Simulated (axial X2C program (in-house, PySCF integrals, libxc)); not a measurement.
# A two-component session on RhC: EOM-IP-CCSD levels

Wanted for RhC: EOM-IP-CCSD levels, at the two-component level.

The runs use an in-house X2C program for linear molecules on PySCF integrals; two-component X2C with atomic mean-field terms, Rh dyall-acv3z, C dyall-av3z.

All values are calculated.

### 1 The job

Input file task.json:

```json
{"zs": [45, 6], "q": 0, "bas": ["dyall-acv3z", "dyall-av3z"], "r0": 1.77, "eom": "ip", "rq": -1, "thr": -2.0, "nmax": 95, "grid": [1, 0.96, 1.045, 0.92, 1.09, 1.15]}
```

Keys: zs atomic numbers; q charge; bas basis sets; r0 starting distance in Å; eom kind of EOM run; thr threshold in hartree for freezing inner shells (an s shell follows its p shell); nmax most natural virtual spinors; grid distances as factors.

Command:

```sh
python soeom.py task.json out
```

Nuclei are Gaussian, cores are contracted, and the Gaunt term is on.

### 2 EOM-IP-CCSD at 1.601 Å

Reference: the closed shell RhC⁻; 14 electrons correlated, 92 virtual spinors; roots sought by Ω: 1/2: 4, 3/2: 3, 5/2: 1.

Output:

```text
two-component X2C + atomic mean field  HF
basis functions 217  fitting functions 1023  grid points 5073
iter        total energy     max residual
   1      -4816.977130885     4.60e-01
   2      -4817.003861604     8.42e-03
   3      -4817.005613095     3.08e-02
   4      -4817.006037857     9.12e-03
   5      -4817.006123116     4.55e-03
   6      -4817.006174185     7.55e-03
   7      -4817.006201830     9.98e-04
   8      -4817.006211350     1.06e-03
   9      -4817.006216644     1.07e-03
  10      -4817.006219618     4.42e-04
  11      -4817.006221194     1.01e-04
  12      -4817.006221904     2.42e-04
  13      -4817.006222321     1.64e-04
  14      -4817.006222531     3.13e-05
  15      -4817.006222600     2.92e-05
  16      -4817.006222618     2.39e-05
  17      -4817.006222626     6.15e-06
  18      -4817.006222630     6.62e-06
  19      -4817.006222631     6.70e-06
  20      -4817.006222632     2.30e-06
  21      -4817.006222632     6.01e-07
converged
one-electron -6826.63535498  Coulomb 2065.35823990  exact exchange -142.54689824  xc functional 0.00000000  nuclear repulsion 89.24287754  atomic mean-field constant -2.42508685
correlated 14  virtual 300  natural virtual 92  E(MP2) -0.663794418  MP2 remainder -0.048403114
iter   CCSD correlation   residual
   1     -0.455107792   4.85e-01
   2     -0.516405869   2.67e-01
   3     -0.521209305   5.28e-02
   4     -0.522022172   2.75e-02
   5     -0.522805149   9.70e-03
   6     -0.522910600   3.30e-03
   7     -0.522799885   1.37e-03
   8     -0.522805655   6.20e-04
   9     -0.522828879   3.73e-04
  10     -0.522813300   2.32e-04
  11     -0.522824995   1.64e-04
  12     -0.522822705   8.88e-05
  13     -0.522821278   4.37e-05
  14     -0.522820664   2.52e-05
  15     -0.522820072   1.69e-05
  16     -0.522820138   1.15e-05
  17     -0.522820419   6.02e-06
  18     -0.522820262   2.68e-06
  19     -0.522820397   1.47e-06
  20     -0.522820360   7.36e-07
  21     -0.522820361   4.33e-07
(T) -0.040397793  T1 0.0536  D1 0.1124  max T2 0.110
EOM-IP-CCSD roots
2*Omega      energy/Eh   energy/eV  one-particle weight
    1       0.05046037      1.3731      0.959
    1       0.17463329      4.7520      0.001
    1       0.21285540      5.7921      0.255
    1       0.22905389      6.2329      0.554
    3       0.14186516      3.8603      0.891
    3       0.17724384      4.8231      0.000
    3       0.24510611      6.6697      0.866
    5       0.13099308      3.5645      0.892
```

T1 in the output is the amplitude norm over the root of the electron number; divide by √2 for the Lee–Taylor value.

| Ω | vertical IE (eV) | above lowest (cm⁻¹) | spinor | weight |
| --- | --- | --- | --- | --- |
| 1/2 | 1.373 | 0 | 51% Rh sσ, 25% C pσ, 12% Rh pσ | 0.96 |
| 5/2 | 3.565 | 17670 | 96% Rh dδ | 0.89 |
| 3/2 | 3.860 | 20060 | 96% Rh dδ | 0.89 |
| 3/2 | 6.670 | 42720 | 64% Rh dπ, 30% C pπ | 0.87 |

Wall time 13 s (1 thread of Arm Neoverse V2, shared host); peak memory 0.92 GiB.

### 3 EOM-IP-CCSD at 1.537 Å

| Ω | vertical IE (eV) | above lowest (cm⁻¹) | spinor | weight |
| --- | --- | --- | --- | --- |
| 1/2 | 1.330 | 0 | 51% Rh sσ, 24% C pσ, 14% Rh pσ | 0.96 |
| 5/2 | 3.792 | 19860 | 96% Rh dδ | 0.89 |
| 3/2 | 4.087 | 22240 | 96% Rh dδ | 0.89 |
| 1/2 | 6.493 | 41640 | 34% Rh dσ, 33% C pσ, 20% C sσ | 0.71 |
| 3/2 | 7.242 | 47680 | 63% Rh dπ, 31% C pπ | 0.86 |

It took 13 s on 1 thread of Arm Neoverse V2, shared host; peak memory 0.92 GiB.

### 4 EOM-IP-CCSD at 1.673 Å

| Ω | vertical IE (eV) | above lowest (cm⁻¹) | spinor | weight |
| --- | --- | --- | --- | --- |
| 1/2 | 1.401 | 0 | 50% Rh sσ, 26% C pσ, 10% Rh pσ | 0.96 |
| 5/2 | 3.323 | 15500 | 97% Rh dδ | 0.89 |
| 3/2 | 3.624 | 17930 | 97% Rh dδ | 0.89 |
| 3/2 | 6.088 | 37800 | 64% Rh dπ, 30% C pπ | 0.87 |

Wall time 15 s (1 thread of Arm Neoverse V2, shared host); peak memory 0.95 GiB.

### 5 EOM-IP-CCSD at 1.473 Å

| Ω | vertical IE (eV) | above lowest (cm⁻¹) | spinor | weight |
| --- | --- | --- | --- | --- |
| 1/2 | 1.268 | 0 | 51% Rh sσ, 23% C pσ, 15% Rh pσ | 0.96 |
| 5/2 | 4.031 | 22280 | 95% Rh dδ | 0.89 |
| 3/2 | 4.326 | 24660 | 95% Rh dδ | 0.89 |
| 1/2 | 6.815 | 44730 | 32% Rh dσ, 31% C pσ, 22% C sσ | 0.77 |
| 3/2 | 7.871 | 53250 | 62% Rh dπ, 31% C pπ | 0.86 |

It took 13 s on 1 thread of Arm Neoverse V2, shared host; peak memory 0.95 GiB.

### 6 EOM-IP-CCSD at 1.745 Å

| Ω | vertical IE (eV) | above lowest (cm⁻¹) | spinor | weight |
| --- | --- | --- | --- | --- |
| 1/2 | 1.411 | 0 | 49% Rh sσ, 27% C pσ, 10% Rh dσ | 0.95 |
| 5/2 | 3.075 | 13420 | 98% Rh dδ | 0.89 |
| 3/2 | 3.406 | 16090 | 96% Rh dδ | 0.89 |
| 1/2 | 5.286 | 31250 | 37% C pσ, 34% Rh dσ, 12% C sσ | 0.70 |
| 3/2 | 5.568 | 33520 | 57% Rh dπ, 36% C pπ | 0.86 |
| 1/2 | 5.668 | 34330 | 77% Rh dπ, 15% C pπ | 0.81 |

Run time: 15 s. Hardware: 1 thread of Arm Neoverse V2, shared host; peak memory 0.95 GiB.

### 7 EOM-IP-CCSD at 1.841 Å

| Ω | vertical IE (eV) | above lowest (cm⁻¹) | spinor | weight |
| --- | --- | --- | --- | --- |
| 1/2 | 1.421 | 0 | 46% Rh sσ, 30% C pσ, 14% Rh dσ | 0.95 |
| 5/2 | 2.770 | 10880 | 98% Rh dδ | 0.88 |
| 3/2 | 3.141 | 13870 | 91% Rh dδ | 0.88 |
| 1/2 | 4.786 | 27140 | 35% Rh dσ, 32% C pσ, 17% Rh dπ | 0.76 |
| 3/2 | 4.937 | 28360 | 51% C pπ, 41% Rh dπ | 0.65 |
| 1/2 | 5.049 | 29260 | 75% Rh dπ, 10% Rh dσ | 0.81 |

Run time: 17 s. Hardware: 1 thread of Arm Neoverse V2, shared host; peak memory 0.95 GiB.

### 8 Curves of the states

Energies in eV from the lowest point of the lowest state; states are followed by energy order within each Ω.

| R (Å) | (1)Ω=1/2 | (1)Ω=5/2 | (1)Ω=3/2 | (3)Ω=3/2 |
| --- | --- | --- | --- | --- |
| 1.473 | 0.4403 | 3.2031 | 3.4978 | 7.0429 |
| 1.537 | 0.0855 | 2.5479 | 2.8426 | 5.9976 |
| 1.601 | 0.0000 | 2.1914 | 2.4873 | 5.2966 |
| 1.673 | 0.1279 | 2.0492 | 2.3508 | 4.8142 |
| 1.745 | 0.4112 | 2.0751 | 2.4057 | 4.5676 |
| 1.841 | 0.9314 | 2.2807 | 2.6517 | 4.4473 |

Constants where the minimum is well bracketed (masses 102.906 and 12.000 u):

| state | Te (cm⁻¹) | Re (Å) | ωe (cm⁻¹) |
| --- | --- | --- | --- |
| (1)Ω=1/2 | 0 | 1.594 | 1097 |

### 9 Summary of results

| quantity | value |
| --- | --- |
| lowest root at 1.601 Å | Ω = 1/2, 1.373 eV |
| next root | Ω = 5/2, about 17670 cm⁻¹ higher |
| T1 of the reference | 0.038 |
| lowest state, Re and ωe | 1.594 Å, 1097 cm⁻¹ |

In words: The first ionisation of RhC⁻ costs 1.37 eV and empties a spinor of 51% Rh sσ, 25% C pσ, 12% Rh pσ. Errors of 0.1 to 0.3 eV are usual at this size, and roots led by higher excitations are left out, so the list is incomplete, and low states of that kind can be missing. The reference has multireference character, which lowers the reliability. The bond is 0.011 Å shorter than in the closed-shell reference at CCSD (1.605 Å).
